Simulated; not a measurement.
# TiNbB2: one candidate of a structure search

Aim: relax a trial structure of TiNbB2 and see where it ends.

Computed with an electronic-structure code (DFT PBE, scalar-relativistic, plane waves, PAW, unless a step's input says otherwise).

## 1. The system as given

It takes space group Cmmm (No. 65, orthorhombic). The conventional cell has a = 3.975 Å, b = 4.081 Å, c = 6.068 Å, α = 90.00°, β = 90.00°, γ = 90.00°. Ti (site symmetry mmm) has 4 Nb at 1.99 to 2.04 Å as nearest neighbours. Nb (site symmetry mmm) is surrounded by 4 Ti at 1.99 to 2.04 Å and 2 B at 1.99 Å. B (site symmetry mm2) is surrounded by 1 Nb at 1.99 Å and 1 B at 2.08 Å.

Structure file:

```cif
data_structure
_symmetry_space_group_name_H-M 'P 1'
_symmetry_Int_Tables_number 1
_cell_length_a 2.8487
_cell_length_b 2.8487
_cell_length_c 6.0676
_cell_angle_alpha 90.000
_cell_angle_beta 90.000
_cell_angle_gamma 91.506
_cell_volume 49.22
loop_
_atom_site_label
_atom_site_type_symbol
_atom_site_fract_x
_atom_site_fract_y
_atom_site_fract_z
_atom_site_occupancy
Ti1 Ti 0.00000 0.00000 0.50000 1
Nb1 Nb 0.50000 0.50000 0.50000 1
B1 B 0.50000 0.50000 0.82826 1
B2 B 0.50000 0.50000 0.17174 1
```

Recipe of the guess: random cell by space group and Wyckoff sites (Cmmm, No. 65). The dimensions are guesses.

## 2. Probe: one point on a coarse mesh

Input file input.yaml:

```yaml
crystal:
  lattice:
    - [1.98772258, -2.0406618, 0.0]
    - [1.98772258, 2.0406618, 0.0]
    - [0.0, 0.0, 6.06764904]
  atoms:
    - { symbol: Ti, position: [0.0, 0.0, 0.5] }
    - { symbol: Nb, position: [0.5, 0.5, 0.5] }
    - { symbol: B, position: [0.5, 0.5, 0.82826157] }
    - { symbol: B, position: [0.5, 0.5, 0.17173843] }
basis:
  ecutwfc: 420
kpoints:
  mp_grid: { grid: [6, 6, 4] }
hamiltonian:
  xc: pbe
scf:
  occupations: { method: gaussian, width: 0.1 }
  lower_state_search: "off"
output:
  forces: true
  stress: true
  eigenvalues: true
```

The run is started by

```
> dft run input.yaml --threads 1 --pin off --max-ram 2560MiB --backend cpu --events-out ev --progress --plain --runs-dir out
```

Standard output, shortened:

```text
[...]
SCF converged after 9 iterations
Free energy (F): -7348.580965 eV
[...]
E sigma→0 (E₀):  -7348.576236 eV
Entropy (-TS):   -0.009457 eV (-2.364 meV/atom)
Fermi energy:    13.562229 eV
[...]
--- Forces (eV/Å), atoms counted from 1 ---
  atom   1  Ti    -0.00000000     0.00000000     0.00000000
  atom   2  Nb     0.00000000    -0.00000000     0.00000000
  atom   3  B     -0.00000000     0.00000000     5.50992132
  atom   4  B      0.00000000    -0.00000000    -5.50992132
[...]
--- Stress (GPa, compression-positive) ---
      128.224585      -0.000000       0.000000
       -0.000000     119.442829      -0.000000
        0.000000      -0.000000      18.123345
  P = ⅓ Tr σ = 88.5969 GPa (885.969 kbar)
--- Band table (eV; the first three rows and the last of 39) ---
  k-point 0: bands = ["-44.0098", "-39.3411", "-21.9298", "-21.1577", "-19.5221", "-16.2093", "-14.6830", "-14.0930", "3.7063", "4.6548", "7.8505", "8.2593", "9.0086", "10.9969", "11.0981", "11.6967", "16.7801", "16.9156", "17.3849", "18.8330"]
[...]
```

Run time: 11 s. Hardware: 1 thread of Intel Xeon at 2.50GHz (Skylake/Cascade Lake), shared host; peak memory 0.37 GiB.

From the probe: pressure 88.6 GPa, largest force 5.51 eV/Å, gap on this mesh none (metal). A guess like this is first relaxed loosely on the coarse mesh.

## 3. Coarse relaxation

input.yaml: that of step 2 with these lines changed.

```diff
@@ -23 +23,6 @@
   eigenvalues: true
+relax:
+  adjacent_minimum: "off"
+  f_tol: 0.04
+  max_steps: 70
+  cell: { stress_tol: 0.4 }
```

The run is started by

```
> dft run input.yaml --threads 1 --pin off --max-ram 2560MiB --backend cpu --events-out ev --progress --plain --runs-dir out
```

Standard output:

```text
Warning: RAYON_NUM_THREADS=1 ignored (pool sized by the plan → 1); use --threads N
Engine: dft, x86_64-unknown-linux-gnu
Pseudopotentials: kind: paw
Pseudopotential: Ti, paw, valence charge 12, recommended cutoff 420 eV (normal), Ti.paw
Pseudopotential: Nb, paw, valence charge 13, recommended cutoff 420 eV (normal), Nb.paw
Pseudopotential: B, paw, valence charge 3, recommended cutoff 420 eV (normal), B.paw
Functional definition: PBE
  parameter kappa = 0.804
  parameter beta = 0.06672455060314922
  exchange = pbe_x(kappa = kappa, mu = beta*pi^2/3)
  correlation = pbe_c(beta = beta)
Crystal: 4 atoms, lattice volume = 49.224 Å³
Basis set: ecut = 420 eV, 953 PW (Γ), exchange–correlation on 40×40×90 points (8 copies of the dense FFT grid, shifted against one another)
Bands: 20, of which v1, the nominal top of the filled ones, is band 16 counted from 1 (15 counted from 0)
Symmetry: 8 space group operations
Space group: Cmmm (ITA 65), of the structure as read, at distance tolerance 3.7e-5 Å
k-points: 39 of 144
Non-local potential: Ti, projectors of the file, l = 0: 3, l = 1: 2, l = 2: 3, l = 3: 1
Non-local potential: Nb, projectors of the file, l = 0: 3, l = 1: 2, l = 2: 2, l = 3: 1
Non-local potential: B, projectors of the file, l = 0: 2, l = 1: 2, l = 2: 1
PAW form: soft (Blöchl's): semilocal exchange-correlation on the pseudo side does not see the compensation charge
PAW one-centre angular grid: Ti, 590 points (default); XC on 64 Gauss nodes
PAW one-centre angular grid: Nb, 590 points (default); XC on 64 Gauss nodes
PAW one-centre angular grid: B, 110 points (default); XC on 64 Gauss nodes
Initial density: superposition of atomic densities (neutral atoms: chi_scale 0, normalization atom), corrected by the library's trained network
Initial wavefunctions: pseudopotential atomic-orbital guess
Functional: x = pbe(κ = 0.804, μ = 0.2195149727645171), c = pbe(β = 0.06672455060314922)
SCF iter   1: F=—  HF=-7348.974257 eV  |F-HF|=—  |Δ(HF+E_count)|=         —  Δρ=3.85e-2  dr2=3.45e0  ethr=1.77e-3  ⟨swp⟩=6.2  Hψ=3856  notcnv=0
preconditioner: auto → Kerker (q_TF=auto, 2.526 Å⁻¹)  [metal: Δε(μ)=0.057 eV  Ē_g=5.869 eV  σ=0.100 eV  W_gap=0.31  n_scr=16 (ndim 8)  ℏωp=20.5 eV  f_vac=0.008  D(μ)=1.04/eV (n_scr^D=2)]
SCF iter   2: F=—  HF=-7348.711428 eV  |F-HF|=—  |Δ(HF+E_count)|=   2.63e-1  Δρ=2.15e-2  dr2=1.20e0  ethr=1.77e-3  ⟨swp⟩=2.0  Hψ=1245  notcnv=0  defer=9
SCF iter   3: F=—  HF=-7348.586367 eV  |F-HF|=—  |Δ(HF+E_count)|=   1.25e-1  Δρ=5.78e-3  dr2=2.38e-2  ethr=1.77e-3  ⟨swp⟩=2.1  Hψ=1187  notcnv=0  defer=9
SCF iter   4: F=—  HF=-7348.581447 eV  |F-HF|=—  |Δ(HF+E_count)|=   4.92e-3  Δρ=1.82e-3  dr2=5.26e-3  ethr=7.67e-5  ⟨swp⟩=2.1  Hψ=1227  notcnv=0  defer=5
SCF iter   5: F=—  HF=-7348.580948 eV  |F-HF|=—  |Δ(HF+E_count)|=   4.98e-4  Δρ=8.00e-4  dr2=1.35e-3  ethr=1.70e-5  ⟨swp⟩=1.4  Hψ=800  notcnv=0  defer=5
SCF iter   6: F=—  HF=-7348.580926 eV  |F-HF|=—  |Δ(HF+E_count)|=   2.25e-5  Δρ=3.66e-4  dr2=1.23e-4  ethr=4.37e-6  ⟨swp⟩=2.0  Hψ=899  notcnv=0  defer=5
SCF iter   7: F=—  HF=-7348.580945 eV  |F-HF|=—  |Δ(HF+E_count)|=   1.93e-5  Δρ=8.78e-5  dr2=4.46e-6  ethr=3.97e-7  ⟨swp⟩=2.0  Hψ=1027  notcnv=0  defer=5
SCF iter   8: F=—  HF=-7348.580964 eV  |F-HF|=—  |Δ(HF+E_count)|=   1.94e-5  Δρ=2.68e-5  dr2=4.56e-7  ethr=1.44e-8  ⟨swp⟩=2.0  Hψ=1068  notcnv=0  defer=5
SCF iter   9: F=-7348.580965 eV  HF=-7348.580965 eV  |F-HF|=2.85e-8  |Δ(HF+E_count)|=   4.41e-7  Δρ=6.49e-6  dr2=2.25e-8  ethr=3.23e-10  ⟨swp⟩=6.4  Hψ=3241  notcnv=0
SCF 1 converged in 9 iterations: F = -7348.580965 eV  dr2 = 2.25e-8
relax step   1: F+E_penalty+E_count = -7348.58096487 eV  Δ(F+E_penalty+E_count) = +0.000e0 eV  max|allowed force component| = 5.510e0 eV/Å  Δτ_max = 0.0000 Å  P = +88.597 GPa  Ω = 49.224 Å³  (9 SCF iters, dr2 threshold 1.00e-7 eV, accepted)
Crystal: 4 atoms, lattice volume = 54.094 Å³
Basis set: ecut = 420 eV, 1037 PW (Γ), exchange–correlation on 40×40×90 points (8 copies of the dense FFT grid, shifted against one another)
Initial density: handed on by an earlier stage of this run
Initial wavefunctions: those handed on with the density
SCF iter   1: F=—  HF=-7352.653976 eV  |F-HF|=—  |Δ(HF+E_count)|=         —  Δρ=4.60e-2  dr2=4.35e0  ethr=3.10e-3  ⟨swp⟩=7.9  Hψ=4085  notcnv=0
preconditioner: auto → LDOS  [metal: Δε(μ)=0.014 eV  Ē_g=5.406 eV  σ=0.100 eV  W_gap=0.08  n_scr=16 (ndim 8)  ℏωp=19.6 eV  f_vac=0.015  D(μ)=5.41/eV (n_scr^D=60)  β→1.0]
SCF iter   2: F=—  HF=-7352.284271 eV  |F-HF|=—  |Δ(HF+E_count)|=   3.70e-1  Δρ=1.98e-2  dr2=2.95e-1  ethr=3.10e-3  ⟨swp⟩=2.6  Hψ=1538  notcnv=0  defer=7
SCF iter   3: F=—  HF=-7352.254926 eV  |F-HF|=—  |Δ(HF+E_count)|=   2.93e-2  Δρ=1.22e-2  dr2=1.22e-1  ethr=9.53e-4  ⟨swp⟩=2.5  Hψ=1463  notcnv=0  defer=7
SCF iter   4: F=—  HF=-7352.241835 eV  |F-HF|=—  |Δ(HF+E_count)|=   1.31e-2  Δρ=3.02e-3  dr2=6.53e-3  ethr=3.94e-4  ⟨swp⟩=2.2  Hψ=1180  notcnv=0  defer=7
SCF iter   5: F=—  HF=-7352.240805 eV  |F-HF|=—  |Δ(HF+E_count)|=   1.03e-3  Δρ=7.94e-4  dr2=4.00e-4  ethr=2.11e-5  ⟨swp⟩=1.9  Hψ=1093  notcnv=0  defer=6
SCF iter   6: F=—  HF=-7352.240872 eV  |F-HF|=—  |Δ(HF+E_count)|=   6.69e-5  Δρ=1.13e-4  dr2=4.11e-6  ethr=1.29e-6  ⟨swp⟩=2.2  Hψ=1035  notcnv=0  defer=5
SCF iter   7: F=—  HF=-7352.240874 eV  |F-HF|=—  |Δ(HF+E_count)|=   1.78e-6  Δρ=3.88e-5  dr2=1.37e-6  ethr=1.29e-9  ⟨swp⟩=7.6  Hψ=4056  notcnv=0
SCF iter   8: F=-7352.240874 eV  HF=-7352.240874 eV  |F-HF|=5.53e-8  |Δ(HF+E_count)|=   7.81e-8  Δρ=1.16e-5  dr2=9.73e-8  ethr=1.29e-9  ⟨swp⟩=3.1  Hψ=2691  notcnv=0
SCF 2 converged in 8 iterations: F = -7352.240874 eV  dr2 = 9.73e-8
relax step   2: F+E_penalty+E_count = -7352.24087366 eV  Δ(F+E_penalty+E_count) = -3.660e0 eV  max|allowed force component| = 3.970e0 eV/Å  Δτ_max = 0.0692 Å  P = +53.478 GPa  Ω = 54.094 Å³  energy of the carried Pulay correction = -4.690e-3 eV  (8 SCF iters, dr2 threshold 4.00e-7 eV, accepted)
Crystal: 4 atoms, lattice volume = 58.269 Å³
Basis set: ecut = 420 eV, 1165 PW (Γ), exchange–correlation on 40×40×90 points (8 copies of the dense FFT grid, shifted against one another)
SCF iter   1: F=—  HF=-7355.215239 eV  |F-HF|=—  |Δ(HF+E_count)|=         —  Δρ=4.38e-2  dr2=4.33e0  ethr=3.10e-3  ⟨swp⟩=7.9  Hψ=4141  notcnv=0
preconditioner: auto → LDOS  [metal: Δε(μ)=0.008 eV  Ē_g=5.018 eV  σ=0.100 eV  W_gap=0.04  n_scr=16 (ndim 8)  ℏωp=18.8 eV  f_vac=0.015  D(μ)=5.65/eV (n_scr^D=66)  β→1.0]
SCF iter   2: F=—  HF=-7354.873645 eV  |F-HF|=—  |Δ(HF+E_count)|=   3.42e-1  Δρ=1.76e-2  dr2=4.92e-1  ethr=3.10e-3  ⟨swp⟩=2.1  Hψ=1255  notcnv=0  defer=1
SCF iter   3: F=—  HF=-7354.838311 eV  |F-HF|=—  |Δ(HF+E_count)|=   3.53e-2  Δρ=7.29e-3  dr2=8.92e-2  ethr=1.59e-3  ⟨swp⟩=1.9  Hψ=910  notcnv=0  defer=1
SCF iter   4: F=—  HF=-7354.831250 eV  |F-HF|=—  |Δ(HF+E_count)|=   7.06e-3  Δρ=2.96e-3  dr2=5.97e-3  ethr=2.88e-4  ⟨swp⟩=2.1  Hψ=1057  notcnv=0  defer=4
SCF iter   5: F=—  HF=-7354.830497 eV  |F-HF|=—  |Δ(HF+E_count)|=   7.54e-4  Δρ=7.69e-4  dr2=3.40e-4  ethr=1.93e-5  ⟨swp⟩=1.9  Hψ=1079  notcnv=0  defer=3
SCF iter   6: F=—  HF=-7354.830662 eV  |F-HF|=—  |Δ(HF+E_count)|=   1.65e-4  Δρ=2.84e-4  dr2=6.48e-5  ethr=1.10e-6  ⟨swp⟩=2.4  Hψ=1028  notcnv=0  defer=3
SCF iter   7: F=—  HF=-7354.830653 eV  |F-HF|=—  |Δ(HF+E_count)|=   9.18e-6  Δρ=5.28e-5  dr2=1.15e-6  ethr=2.09e-7  ⟨swp⟩=2.1  Hψ=1043  notcnv=0  defer=3
SCF iter   8: F=-7354.830652 eV  HF=-7354.830652 eV  |F-HF|=1.76e-7  |Δ(HF+E_count)|=   7.85e-8  Δρ=1.76e-5  dr2=2.59e-7  ethr=1.29e-9  ⟨swp⟩=6.7  Hψ=3685  notcnv=0
the search or the solves at the SCF's close seem to have found levels that the self-consistency loop had missed (the run counts 1). By its estimate they hold under 1e-12 electrons; where the run keeps them, the occupations were computed again with them
SCF 3 converged in 8 iterations: F = -7354.830652 eV  dr2 = 2.59e-7
relax step   3: F+E_penalty+E_count = -7354.83065226 eV  Δ(F+E_penalty+E_count) = -2.590e0 eV  max|allowed force component| = 1.943e0 eV/Å  Δτ_max = 0.0982 Å  P = +34.142 GPa  Ω = 58.269 Å³  energy of the carried Pulay correction = -8.375e-3 eV  (8 SCF iters, dr2 threshold 4.00e-7 eV, accepted)
[... from here on, the SCF cycles and remarks between the steps are left out ...]
relax step   4: F+E_penalty+E_count = -7356.15996453 eV  Δ(F+E_penalty+E_count) = -1.329e0 eV  max|allowed force component| = 2.907e-1 eV/Å  Δτ_max = 0.0551 Å  P = +20.828 GPa  Ω = 62.902 Å³  energy of the carried Pulay correction = -1.215e-2 eV  (8 SCF iters, dr2 threshold 4.00e-7 eV, accepted)
relax step   5: F+E_penalty+E_count = -7356.89407695 eV  Δ(F+E_penalty+E_count) = -7.341e-1 eV  max|allowed force component| = 6.659e-2 eV/Å  Δτ_max = 0.0114 Å  P = +8.574 GPa  Ω = 68.555 Å³  energy of the carried Pulay correction = -1.635e-2 eV  (8 SCF iters, dr2 threshold 4.00e-7 eV, accepted)
relax step   6: F+E_penalty+E_count = -7357.10579892 eV  Δ(F+E_penalty+E_count) = -2.117e-1 eV  max|allowed force component| = 1.028e-1 eV/Å  Δτ_max = 0.0024 Å  P = +0.583 GPa  Ω = 73.648 Å³  energy of the carried Pulay correction = -1.982e-2 eV  (8 SCF iters, dr2 threshold 4.00e-7 eV, accepted)
relax step   7: F+E_penalty+E_count = -7357.10719264 eV  Δ(F+E_penalty+E_count) = -1.394e-3 eV  max|allowed force component| = 1.553e-2 eV/Å  Δτ_max = 0.0026 Å  P = +0.120 GPa  Ω = 73.982 Å³  energy of the carried Pulay correction = -2.004e-2 eV  (5 SCF iters, dr2 threshold 4.00e-7 eV, accepted)
relax step   8: F+E_penalty+E_count = -7357.10787535 eV  Δ(F+E_penalty+E_count) = -6.827e-4 eV  max|allowed force component| = 4.063e-3 eV/Å  Δτ_max = 0.0003 Å  P = -0.020 GPa  Ω = 74.057 Å³  energy of the carried Pulay correction = -2.009e-2 eV  (5 SCF iters, dr2 threshold 4.00e-7 eV, accepted)
relax step   9: F+E_penalty+E_count = -7357.35276361 eV  Δ(F+E_penalty+E_count) = -2.449e-1 eV  max|allowed force component| = 8.402e-3 eV/Å  Δτ_max = 0.0000 Å  P = +3.845 GPa  Ω = 74.057 Å³  stress off target by 5.92e0 GPa  SCF on the basis re-selected at this cell (its energy is not comparable with the rows above)  (8 SCF iters)
relax step  10: F+E_penalty+E_count = -7357.41481310 eV  Δ(F+E_penalty+E_count) = -6.205e-2 eV  max|allowed force component| = 3.238e-2 eV/Å  Δτ_max = 0.0004 Å  P = +1.231 GPa  Ω = 76.933 Å³  energy of the carried Pulay correction = -1.296e-3 eV  (7 SCF iters, dr2 threshold 4.00e-7 eV, accepted)
relax step  11: F+E_penalty+E_count = -7357.42133156 eV  Δ(F+E_penalty+E_count) = -6.518e-3 eV  max|allowed force component| = 1.640e-4 eV/Å  Δτ_max = 0.0010 Å  P = -0.284 GPa  Ω = 78.861 Å³  energy of the carried Pulay correction = -2.396e-3 eV  (7 SCF iters, dr2 threshold 4.00e-7 eV, accepted)
relax step  12: F+E_penalty+E_count = -7357.42201682 eV  Δ(F+E_penalty+E_count) = -6.853e-4 eV  max|allowed force component| = 8.917e-4 eV/Å  Δτ_max = 0.0001 Å  P = -0.014 GPa  Ω = 78.499 Å³  energy of the carried Pulay correction = -2.174e-3 eV  (5 SCF iters, dr2 threshold 4.00e-7 eV, accepted)
Basis set: ecut = 420 eV, 1523 PW (Γ), exchange–correlation on 50×50×80 points (8 copies of the dense FFT grid, shifted against one another)
iter 1 solved again at ethr=3.65e-8 eV; its pass at ethr=3.10e-3 eV (dr2=1.13e-5 eV) is discarded
SCF iter   1: F=—  HF=-7357.423685 eV  |F-HF|=—  |Δ(HF+E_count)|=         —  Δρ=1.79e-4  dr2=1.79e-6  ethr=3.65e-8  ⟨swp⟩=3.9  Hψ=5850  notcnv=0
preconditioner: auto → LDOS  [metal: Δε(μ)=0.011 eV  Ē_g=3.831 eV  σ=0.100 eV  W_gap=0.06  n_scr=16 (ndim 8)  ℏωp=16.2 eV  f_vac=0.043  D(μ)=4.74/eV (n_scr^D=46)  β→1.0]
SCF iter   2: F=—  HF=-7357.424053 eV  |F-HF|=—  |Δ(HF+E_count)|=   3.68e-4  Δρ=1.37e-5  dr2=2.10e-7  ethr=5.78e-9  ⟨swp⟩=2.1  Hψ=1100  notcnv=0
SCF iter   3: F=—  HF=-7357.424053 eV  |F-HF|=—  |Δ(HF+E_count)|=   7.13e-9  Δρ=4.47e-6  dr2=1.76e-8  ethr=6.78e-10  ⟨swp⟩=2.5  Hψ=1187  notcnv=0
SCF iter   4: F=—  HF=-7357.424053 eV  |F-HF|=—  |Δ(HF+E_count)|=   6.62e-9  Δρ=3.07e-6  dr2=1.01e-8  ethr=8.26e-12  ⟨swp⟩=6.0  Hψ=3016  notcnv=0
SCF iter   5: F=-7357.424053 eV  HF=-7357.424053 eV  |F-HF|=6.73e-10  |Δ(HF+E_count)|=  6.29e-10  Δρ=8.42e-7  dr2=8.80e-10  ethr=8.26e-12  ⟨swp⟩=2.9  Hψ=2879  notcnv=0
SCF 13 converged in 5 iterations: F = -7357.424053 eV  dr2 = 8.80e-10
relax step  13: F+E_penalty+E_count = -7357.42405291 eV  Δ(F+E_penalty+E_count) = -2.036e-3 eV  max|allowed force component| = 9.946e-4 eV/Å  Δτ_max = 0.0000 Å  P = -0.028 GPa  Ω = 78.499 Å³  stress off target by 6.83e-2 GPa  SCF on the basis re-selected at this cell (its energy is not comparable with the rows above)  (5 SCF iters)
basis re-selected at this cell: Δ(F+E_penalty+E_count) = -2.036e-3 eV, ΔP = -0.014 GPa vs the last step (what re-selecting the basis moved, of the pressure what is left beyond the Pulay correction that the steps carried, after the strain that the cell walked since its last selection, with what the two solves' SCF thresholds leave and, on support functions, any second-order correction that the steps lacked; it is no measure of the basis error at this ecutwfc). The dense FFT grid was sized anew with the basis: this SCF ran on 25×25×40 points, the steps before it on 24×24×40, so part of this shift can come from that change (see relax.cell in the input reference). This SCF's stress stands 6.83e-2 GPa from its target on what of the cell is left free (relax.cell.stress_tol is 4.00e-1 GPa) and its largest allowed force component is 9.95e-4 eV/Å (relax.f_tol is 4.00e-2 eV/Å): within both
SCF converged after 5 iterations
Free energy (F): -7357.424053 eV
Harris-Foulkes:  -7357.424053 eV  (|F-HF|=6.73e-10)
Internal energy: -7357.400372 eV  (E = F + TS)
E sigma→0 (E₀):  -7357.412213 eV
Entropy (-TS):   -0.023681 eV (-5.920 meV/atom)
Fermi energy:    7.037512 eV
--- Per-component energies (eV) ---
  E_band       = -421.811793
  E_kinetic    = 751.795129
  E_local      = -3168.850143  (includes V_loc(G=0)·N_el)
  E_nonlocal   = 159.146635
  E_hartree    = 1262.364853
  E_xc         = -330.653111
  E_vxc        = -402.280067  (∫ρ·V_xc dr)
  E_paw        = -4279.707125  (= ΣΔE_a)
  E_vpaw       = -286.352648  (= ΣTr[D̂ρ^β])
  E_aug_tail   = 0.000132  (compensation charges beyond the density's cutoff)
  E_ewald      = -1751.496742
  E_smearing   = -0.023681  (= −TS)
  E_closure    = -0.000000  (closes the sum)
  Σ components = -7357.424053   (vs F -7357.424053, Δ=0.00e0)
--- Forces (eV/Å), atoms counted from 1 ---
  atom   1  Ti     0.00000000    -0.00000000     0.00000000
  atom   2  Nb     0.00000000     0.00000000     0.00000000
  atom   3  B     -0.00000000     0.00000000     0.00099465
  atom   4  B      0.00000000    -0.00000000    -0.00099465
  max |Σ_I F_I| component: 6.71e-30 eV/Å
--- Stress (GPa, compression-positive) ---
        0.013647      -0.000000      -0.000000
       -0.000000      -0.068348       0.000000
       -0.000000       0.000000      -0.030068
  P = ⅓ Tr σ = -0.0283 GPa (-0.283 kbar)
--- Band table (eV; the first three rows and the last of 39) ---
  k-point 0: bands = ["-49.8630", "-46.7689", "-26.2961", "-26.1840", "-26.1806", "-22.8987", "-22.8696", "-22.8679", "-1.1680", "3.2744", "3.8342", "3.8598", "4.4902", "5.0612", "6.5500", "6.5644", "8.0943", "8.0976", "8.6536", "10.0485"]
  k-point 1: bands = ["-49.8630", "-46.7689", "-26.2961", "-26.1840", "-26.1806", "-22.8987", "-22.8696", "-22.8679", "-0.9957", "2.1610", "3.8365", "4.0071", "5.0614", "5.5785", "6.2670", "6.2796", "8.6378", "8.6405", "8.7085", "10.2629"]
  k-point 2: bands = ["-49.8630", "-46.7689", "-26.2961", "-26.1840", "-26.1806", "-22.8988", "-22.8696", "-22.8679", "-0.7695", "1.4758", "3.8389", "4.0188", "5.0616", "6.0715", "6.0834", "6.3585", "8.7653", "9.0551", "9.0572", "11.1513"]
  k-point 38: bands = ["-49.8429", "-46.7771", "-26.2958", "-26.2927", "-26.2806", "-22.8913", "-22.8635", "-22.8616", "0.3671", "3.0584", "4.2105", "4.2112", "5.4489", "6.1192", "7.8274", "8.1411", "8.1411", "8.1620", "8.1721", "8.5052"]
--- Relaxed structure (11 steps of the walk, 11 accepted, 2 SCFs on fresh bases) ---
  F+E_penalty+E_count = -7357.42405291 eV   max|allowed force component| = 9.946e-4 eV/Å   (the final SCF, on the basis selected at the relaxed cell)
  cell:  # Å, volume = 78.4993 Å³
    - [2.5631841141317344, -2.5664973757763216, 3.0732368224347237e-33]
    - [2.5631841141317344, 2.5664973757763216, -5.695352754894043e-34]
    - [3.821353754448289e-33, -5.41566040558708e-33, 5.966441009324282]
  atoms:
    - { symbol: Ti, position: [1.9045248810053537e-34, -8.604183884915502e-35, 0.5] }
    - { symbol: Nb, position: [0.5, 0.5, 0.5] }
    - { symbol: B, position: [0.5, 0.5, 0.8631257747492144] }
    - { symbol: B, position: [0.5, 0.5, 0.13687422525078574] }
```

It took 2.7 min on 1 thread of Intel Xeon at 2.50GHz (Skylake/Cascade Lake), shared host; peak memory 0.41 GiB.

Step by step:

| step | energy from step 1 (eV/cell) | largest force component (eV/Å) | pressure (GPa) | volume (Å³) |
| --- | --- | --- | --- | --- |
| 1 | 0.0000 | 5.5099 | 88.60 | 49.22 |
| 2 | -3.6599 | 3.9697 | 53.48 | 54.09 |
| 3 | -6.2497 | 1.9427 | 34.14 | 58.27 |
| 4 | -7.5790 | 0.2907 | 20.83 | 62.90 |
| 5 | -8.3131 | 0.0666 | 8.57 | 68.56 |
| 6 | -8.5248 | 0.1028 | 0.58 | 73.65 |
| 7 | -8.5262 | 0.0155 | 0.12 | 73.98 |
| 8 | -8.5269 | 0.0041 | -0.02 | 74.06 |
| 9 | -8.7718 | 0.0084 | 3.85 | 74.06 |
| 10 | -8.8338 | 0.0324 | 1.23 | 76.93 |
| 11 | -8.8404 | 0.0002 | -0.28 | 78.86 |
| 12 | -8.8411 | 0.0009 | -0.01 | 78.50 |
| 13 | -8.8431 | 0.0010 | -0.03 | 78.50 |

Step 1 is the start. Steps 9, 13 each repeat the geometry before them on a plane-wave basis chosen anew, so the energy can jump there without any move.

Lengths and angles in the start's conventional setting:

|  | before | after | change |
| --- | --- | --- | --- |
| a (Å) | 3.975 | 5.126 | +29.0 % |
| b (Å) | 4.081 | 5.133 | +25.8 % |
| c (Å) | 6.068 | 5.966 | -1.7 % |
| volume (Å³/atom) | 12.31 | 19.62 | +59.5 % |
| shortest distance (Å) | 1.988 | 1.633 | -17.8 % |
| space group (0.01 Å) | Cmmm | P4/mmm | changed |

Forces and stress were held to the start's 8 operations: a distortion of lower symmetry was not tested.

(Part 1 of 2 ends here.)
